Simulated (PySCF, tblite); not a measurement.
# C₂H₁₃NO₃PSi radical, a radical with neighbours: infrared bands and interaction energy, part 4 of 4

tblite 0.8.0 and PySCF 2.14.0. Atoms count from 0, parts from 1. Earlier steps stand in the parts before.

## 7. Interaction energy: minimum 2 of the search, PBE0-D3(BJ)/def2-SVP

Job settings and geometry (Å):

```
{"job": {"kind": "inter", "xc": "PBE0", "basis": "def2-SVP", "disp": "d3bj"}, "charge": 0, "multiplicity": 2, "parts": [{"atoms": "0-11", "charge": 0, "multiplicity": 2}, {"atoms": "12-14", "charge": 0, "multiplicity": 1}, {"atoms": "15-17", "charge": 0, "multiplicity": 1}, {"atoms": "18-20", "charge": 0, "multiplicity": 1}]}
C     -2.807154    -0.028576    -0.123255
N     -1.847504     0.729811     0.245367
C     -0.644069     0.513882     0.677470
Si     0.406269    -1.003344     0.308008
P      2.387619    -0.321647    -0.485010
H     -3.608236     0.407253    -0.696418
H     -2.887203    -1.069283     0.172694
H     -0.244320     1.296430     1.307941
H      0.552270    -1.845002     1.502241
H     -0.307656    -1.769499    -0.726855
H      3.145892    -1.149780     0.314372
H      2.407833    -1.249426    -1.527952
O      1.624758     3.466197     1.355991
H      0.894075     3.970572     1.717064
H      1.429464     3.333931     0.404993
O      2.307185     0.867437     1.796834
H      2.078146     1.813392     1.695094
H      3.180282     0.846401     2.191790
O      0.940330     2.615408    -1.132860
H      0.125080     2.124008    -0.982577
H      1.636080     1.954180    -1.243932
```

Method: PBE0-D3(BJ)/def2-SVP interaction energy, counterpoise and uncorrected, gas phase.

Log:

```text
part 1, own basis, geometry of the cluster
coarse grid: 10824 points
cycle   1  E = -765.1250290720  dE =  3.909e-01  |g| = 1.479e-01  |ddm| = 2.436e+00
cycle   2  E = -765.1236331597  dE =  1.396e-03  |g| = 1.771e-01  |ddm| = 4.017e-01
cycle   3  E = -765.1394670620  dE = -1.583e-02  |g| = 4.923e-02  |ddm| = 2.253e-01
cycle   4  E = -765.1405254255  dE = -1.058e-03  |g| = 1.792e-02  |ddm| = 5.222e-02
cycle   5  E = -765.1407837524  dE = -2.583e-04  |g| = 5.086e-03  |ddm| = 2.594e-02
cycle   6  E = -765.1408391302  dE = -5.538e-05  |g| = 2.523e-03  |ddm| = 1.338e-02
cycle   7  E = -765.1408578140  dE = -1.868e-05  |g| = 1.471e-03  |ddm| = 9.805e-03
cycle   8  E = -765.1408613442  dE = -3.530e-06  |g| = 9.476e-04  |ddm| = 4.361e-03
final grid: 94864 points
cycle   9  E = -765.2287555644  dE = -1.432e-05  |g| = 4.310e-03  |ddm| = 1.619e-02
cycle  10  E = -765.2287458527  dE =  9.712e-06  |g| = 6.409e-03  |ddm| = 1.094e-02
cycle  11  E = -765.2287655054  dE = -1.965e-05  |g| = 8.942e-04  |ddm| = 6.094e-03
cycle  12  E = -765.2287659357  dE = -4.303e-07  |g| = 1.791e-04  |ddm| = 9.845e-04
cycle  13  E = -765.2287659758  dE = -4.008e-08  |g| = 1.027e-04  |ddm| = 3.767e-04
cycle  14  E = -765.2287659921  dE = -1.639e-08  |g| = 6.887e-05  |ddm| = 2.389e-04
cycle  15  E = -765.2287660013  dE = -9.166e-09  |g| = 2.059e-05  |ddm| = 2.360e-04
cycle  16  E = -765.2287660023  dE = -1.037e-09  |g| = 6.356e-06  |ddm| = 9.666e-05
cycle  17  E = -765.2287660024  dE = -4.366e-11  |g| = 2.071e-06  |ddm| = 1.362e-05
converged SCF energy = -765.2287660024

part 2, own basis, geometry of the cluster
coarse grid: 2328 points
cycle   1  E = -76.1828947256  dE = -1.404e-02  |g| = 6.497e-01  |ddm| = 1.373e+00
cycle   2  E = -76.1329454089  dE =  4.995e-02  |g| = 8.355e-01  |ddm| = 9.385e-01
cycle   3  E = -76.2610929597  dE = -1.281e-01  |g| = 2.305e-02  |ddm| = 5.517e-01
cycle   4  E = -76.2611862238  dE = -9.326e-05  |g| = 2.761e-03  |ddm| = 1.214e-02
cycle   5  E = -76.2611875237  dE = -1.300e-06  |g| = 3.391e-04  |ddm| = 1.695e-03
final grid: 21952 points
cycle   6  E = -76.2757281485  dE = -7.938e-06  |g| = 2.582e-03  |ddm| = 8.014e-03
cycle   7  E = -76.2757274115  dE =  7.369e-07  |g| = 3.294e-03  |ddm| = 3.660e-03
cycle   8  E = -76.2757293418  dE = -1.930e-06  |g| = 4.014e-05  |ddm| = 2.007e-03
cycle   9  E = -76.2757293422  dE = -4.049e-10  |g| = 7.056e-06  |ddm| = 4.291e-05
converged SCF energy = -76.2757293422

part 3, own basis, geometry of the cluster
coarse grid: 2328 points
cycle   1  E = -76.1829545626  dE = -1.326e-02  |g| = 6.496e-01  |ddm| = 1.374e+00
cycle   2  E = -76.1330155483  dE =  4.994e-02  |g| = 8.355e-01  |ddm| = 9.391e-01
cycle   3  E = -76.2611402879  dE = -1.281e-01  |g| = 2.300e-02  |ddm| = 5.520e-01
cycle   4  E = -76.2612331464  dE = -9.286e-05  |g| = 2.764e-03  |ddm| = 1.214e-02
cycle   5  E = -76.2612344500  dE = -1.304e-06  |g| = 3.398e-04  |ddm| = 1.701e-03
final grid: 21952 points
cycle   6  E = -76.2758416615  dE = -7.709e-06  |g| = 2.565e-03  |ddm| = 7.828e-03
cycle   7  E = -76.2758409351  dE =  7.264e-07  |g| = 3.268e-03  |ddm| = 3.623e-03
cycle   8  E = -76.2758428348  dE = -1.900e-06  |g| = 4.069e-05  |ddm| = 1.994e-03
cycle   9  E = -76.2758428352  dE = -4.059e-10  |g| = 6.761e-06  |ddm| = 4.127e-05
converged SCF energy = -76.2758428352

part 4, own basis, geometry of the cluster
coarse grid: 2328 points
cycle   1  E = -76.1833207279  dE = -9.104e-03  |g| = 6.498e-01  |ddm| = 1.377e+00
cycle   2  E = -76.1345755408  dE =  4.875e-02  |g| = 8.320e-01  |ddm| = 9.352e-01
cycle   3  E = -76.2613424918  dE = -1.268e-01  |g| = 2.284e-02  |ddm| = 5.484e-01
cycle   4  E = -76.2614338966  dE = -9.140e-05  |g| = 2.718e-03  |ddm| = 1.203e-02
cycle   5  E = -76.2614351583  dE = -1.262e-06  |g| = 3.333e-04  |ddm| = 1.674e-03
final grid: 21952 points
cycle   6  E = -76.2761019130  dE = -7.510e-06  |g| = 2.381e-03  |ddm| = 7.663e-03
cycle   7  E = -76.2761013111  dE =  6.020e-07  |g| = 3.015e-03  |ddm| = 3.354e-03
cycle   8  E = -76.2761029251  dE = -1.614e-06  |g| = 3.907e-05  |ddm| = 1.839e-03
cycle   9  E = -76.2761029255  dE = -3.942e-10  |g| = 4.853e-06  |ddm| = 4.124e-05
converged SCF energy = -76.2761029255

part 1, own basis, relaxed alone: E = -765.2305116357 (as before)

part 2, own basis, relaxed alone: E = -76.2759534741 (as before)

part 3, own basis, relaxed alone: E = -76.2759534741 (as before)

part 4, own basis, relaxed alone: E = -76.2759534741 (as before)

cluster
final grid: 160720 points
cycle   1  E = -994.1054508777  dE = -5.674e-02  |g| = 7.660e-02  |ddm| = 8.990e-01
cycle   2  E = -994.1050537232  dE =  3.972e-04  |g| = 9.385e-02  |ddm| = 1.627e-01
cycle   3  E = -994.1087457597  dE = -3.692e-03  |g| = 1.195e-02  |ddm| = 9.165e-02
cycle   4  E = -994.1087924876  dE = -4.673e-05  |g| = 7.092e-03  |ddm| = 1.671e-02
cycle   5  E = -994.1088137593  dE = -2.127e-05  |g| = 2.222e-03  |ddm| = 6.841e-03
cycle   6  E = -994.1088162075  dE = -2.448e-06  |g| = 4.905e-04  |ddm| = 2.707e-03
cycle   7  E = -994.1088163264  dE = -1.190e-07  |g| = 1.892e-04  |ddm| = 5.743e-04
cycle   8  E = -994.1088163517  dE = -2.523e-08  |g| = 8.714e-05  |ddm| = 2.670e-04
cycle   9  E = -994.1088163656  dE = -1.387e-08  |g| = 5.015e-05  |ddm| = 2.604e-04
cycle  10  E = -994.1088163679  dE = -2.357e-09  |g| = 3.712e-05  |ddm| = 1.010e-04
cycle  11  E = -994.1088163697  dE = -1.760e-09  |g| = 9.063e-06  |ddm| = 9.948e-05
cycle  12  E = -994.1088163698  dE = -1.189e-10  |g| = 4.632e-06  |ddm| = 2.415e-05
converged SCF energy = -994.1088163698

part 1 in the basis of the cluster
final grid: 160720 points
cycle   1  E = -765.2310164555  dE = -2.251e-03  |g| = 3.487e-03  |ddm| = 1.734e-01
cycle   2  E = -765.2310300435  dE = -1.359e-05  |g| = 2.187e-03  |ddm| = 1.195e-02
cycle   3  E = -765.2310316504  dE = -1.607e-06  |g| = 1.569e-03  |ddm| = 3.757e-03
cycle   4  E = -765.2310327344  dE = -1.084e-06  |g| = 4.232e-04  |ddm| = 1.478e-03
cycle   5  E = -765.2310328271  dE = -9.271e-08  |g| = 4.722e-05  |ddm| = 4.827e-04
cycle   6  E = -765.2310328287  dE = -1.550e-09  |g| = 1.936e-05  |ddm| = 9.558e-05
cycle   7  E = -765.2310328289  dE = -2.217e-10  |g| = 1.224e-05  |ddm| = 3.491e-05
converged SCF energy = -765.2310328289

part 2 in the basis of the cluster
final grid: 160720 points
cycle   1  E = -76.2827664899  dE = -7.036e-03  |g| = 3.104e-02  |ddm| = 5.057e-01
cycle   2  E = -76.2827360954  dE =  3.039e-05  |g| = 3.796e-02  |ddm| = 4.935e-02
cycle   3  E = -76.2829962326  dE = -2.601e-04  |g| = 2.637e-03  |ddm| = 2.806e-02
cycle   4  E = -76.2829978881  dE = -1.656e-06  |g| = 2.116e-04  |ddm| = 3.276e-03
cycle   5  E = -76.2829978972  dE = -9.031e-09  |g| = 2.629e-05  |ddm| = 1.963e-04
cycle   6  E = -76.2829978973  dE = -1.760e-10  |g| = 4.890e-06  |ddm| = 3.103e-05
converged SCF energy = -76.2829978973

part 3 in the basis of the cluster
final grid: 160720 points
cycle   1  E = -76.2822904028  dE = -6.446e-03  |g| = 2.808e-02  |ddm| = 4.082e-01
cycle   2  E = -76.2822769465  dE =  1.346e-05  |g| = 3.366e-02  |ddm| = 4.224e-02
cycle   3  E = -76.2824808813  dE = -2.039e-04  |g| = 2.603e-03  |ddm| = 2.408e-02
cycle   4  E = -76.2824823900  dE = -1.509e-06  |g| = 2.154e-04  |ddm| = 2.477e-03
cycle   5  E = -76.2824823990  dE = -8.959e-09  |g| = 2.325e-05  |ddm| = 1.726e-04
cycle   6  E = -76.2824823991  dE = -1.305e-10  |g| = 4.158e-06  |ddm| = 2.482e-05
converged SCF energy = -76.2824823991

part 4 in the basis of the cluster
final grid: 160720 points
cycle   1  E = -76.2841320697  dE = -8.028e-03  |g| = 3.536e-02  |ddm| = 5.007e-01
cycle   2  E = -76.2840609876  dE =  7.108e-05  |g| = 4.422e-02  |ddm| = 5.257e-02
cycle   3  E = -76.2844144072  dE = -3.534e-04  |g| = 2.602e-03  |ddm| = 2.998e-02
cycle   4  E = -76.2844160453  dE = -1.638e-06  |g| = 1.923e-04  |ddm| = 2.800e-03
cycle   5  E = -76.2844160528  dE = -7.438e-09  |g| = 2.145e-05  |ddm| = 1.609e-04
cycle   6  E = -76.2844160529  dE = -1.242e-10  |g| = 1.311e-06  |ddm| = 2.160e-05
converged SCF energy = -76.2844160529

Interaction energy (kcal/mol)
  counterpoise      -22.339
  uncorrected       -37.703
  dispersion part    -4.840
  deformation         1.248
  binding           -21.091

Decomposition of the uncorrected value (kcal/mol)
  electrostatic     -42.404
  Pauli              47.257
  orbital           -37.717
  dispersion         -4.840

Charge of each part in the cluster: -0.032 0.004 0.020 0.008
```

Run time: 79 s. Hardware: 1 thread of Arm Neoverse V2, shared host; peak memory 0.63 GiB.

In short: -22.34 kcal/mol with counterpoise, basis-set superposition error 15.36.

## 8. Side by side

Energies in kcal/mol, with wall time:

```tsv
run	counterpoise	BSSE	electrostatic	Pauli	orbital	dispersion	time
PBE0-D3(BJ)/def2-SVP	-23.79	15.55	-46.20	50.73	-38.73	-5.13	3.3 min
BHandHLYP/pcseg-1	-16.83	8.54	-51.33	53.02	-27.05	–	2 min
minimum 2 of the search, PBE0-D3(BJ)/def2-SVP	-22.34	15.36	-42.40	47.26	-37.72	-4.84	79 s
```

## 9. Outcome

The summary covers parts 1 to 4.

| quantity | value |
| --- | --- |
| binding energy (GFN2-xTB) | -24.41 kcal/mol |
| strongest single infrared mode (GFN2-xTB) | 3125 cm⁻¹ |
| interaction energy, counterpoise (PBE0-D3(BJ)/def2-SVP) | -23.79 kcal/mol |
| superposition error | 15.55 kcal/mol |
| binding energy (with deformation) | -22.47 kcal/mol |
| ΔG of binding, 298 K, 1 atm (xTB thermal terms) | +10.7 kcal/mol |
| range of the interaction energy over the runs of this table | -23.79 to -16.83 kcal/mol |
| runs | 6, of which 0 failed and 1 ended on unsound input |

In words: In the structure that the search hands on, at its xTB geometry, the leading contact, judged by the atoms' radii, is H16···O12 (hydrogen bond, 1.71 Å). Further contacts there: H13···O18 (hydrogen bond, 1.81 Å), P4···O15 (pnictogen bond, 2.58 Å). No mode is imaginary at GFN2-xTB; the softest lies at 28 cm⁻¹. Of the attraction, electrostatic 51 %, orbital 43 %, dispersion 6 %; Pauli repulsion takes back 50.73 kcal/mol. The terms sum to the uncorrected energy, so the orbital term holds the superposition error. The superposition error is 65 % of the corrected value, so this basis is small for the task. Pairs sum to -20.02 kcal/mol; the many-body rest, -3.77, is cooperative. With harmonic xTB thermal terms the free energy of binding in the gas phase is about +10.7 kcal/mol; soft modes make that rough. The geometry is that of tight binding, not a minimum at this level, so the binding values are rough. A part with a negative deformation was relaxed at another level. The interaction energy runs from -23.79 (PBE0-D3(BJ)/def2-SVP) to -16.83 kcal/mol (BHandHLYP/pcseg-1). Some runs hold a dispersion term and some don't.
